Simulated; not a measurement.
Predict the output of the script below (the Python package of the program (0.2.0)).

Script `bde_c3h5ns.py`:
```python
"""X-H bond energies and deprotonation of C3H5NS without relaxation."""

from dataclasses import dataclass

import dft
from ase import Atoms


@dataclass(frozen=True)
class RunConfig:
    basis: str = "6-31G*"
    functional: str = "hf"


cfg = RunConfig()


def single_point(molecule, charge=0, unpaired=0):
    calc = (
        molecule.calculation()
        .basis(gaussian=cfg.basis)  # the orbital basis, by name
        .functional(cfg.functional)
    )
    if charge:
        calc = calc.charge(charge)
    if unpaired:
        calc = calc.spin("collinear", total=unpaired)
    report = calc.run().report
    if report["published_state_doubts"]:
        print("  doubts:", report["published_state_doubts"])
    return report["free_energy_ev"]

def without(molecule, index):
    rest = dft.Crystal.molecule()
    for i, site in enumerate(molecule.cartesian_sites):
        if i != index:
            rest = rest.atom(site.symbol, site.position_ang)
    return rest


def main() -> None:
    atoms = Atoms(["C", "C", "N", "C", "S", "H", "H", "H", "H", "H"], positions=[
        (-0.3872, 0.3687, -2.0438),
        (-0.0995, -0.288, -1.0187),
        (0.1901, -0.9247, -0.1028),
        (-0.1109, -0.3694, 1.2108),
        (0.9593, 0.8065, 1.9548),
        (-0.971, -0.0325, -2.8765),
        (-0.1359, 1.4611, -2.1203),
        (-1.1437, 0.0942, 1.1618),
        (-0.2635, -1.2045, 1.9534),
        (2.0455, 0.0374, 1.8841),
    ])
    system = dft.Crystal.molecule_from_ase(atoms)

    whole = single_point(system, 0)
    hydrogen = single_point(dft.Crystal.molecule().atom("H", (0, 0, 0)), 0, 1)
    print(f"E(molecule) = {whole:.5f} eV, E(H) = {hydrogen:.5f} eV")
    for index in [6, 8, 9]:
        radical = single_point(without(system, index), 0, 1)
        print(f"H{index}: homolysis {23.060548 * (radical + hydrogen - whole):.1f} kcal/mol")
        anion = single_point(without(system, index), -1)
        print(f"H{index}: loss of a proton {23.060548 * (anion - whole):.1f} kcal/mol")


if __name__ == "__main__":
    main()
```

```console
$ python bde_c3h5ns.py
E(molecule) = -15466.07990 eV, E(H) = -13.55761 eV
H6: homolysis 81.9 kcal/mol
H6: loss of a proton 398.2 kcal/mol
H8: homolysis 80.5 kcal/mol
H8: loss of a proton 425.8 kcal/mol
H9: homolysis 62.2 kcal/mol
H9: loss of a proton 354.5 kcal/mol
```

Caveats:
- Total energies depend on the basis set; only differences at equal settings carry meaning.
- The geometry is a force-field or estimated start, not a minimum of this method, and the basis set is short of its limit. All parts are taken at fixed geometry, without zero-point energy.
- The expectation value of S² is noticeably off S(S+1) in at least one run, so that state is spin-contaminated.
- Hartree-Fock leaves correlation out, so bond, atomisation and ionisation energies come out well too low.
- Anions want diffuse functions, which this basis lacks.
- Run time: 17 s on 1 thread of Intel(R) Xeon(R) Platinum 8375C CPU @ 2.90GHz (Ice Lake), on a shared host, peak memory 0.33 GiB.

(Lines on the test bed's own set-up are left out of the output.)
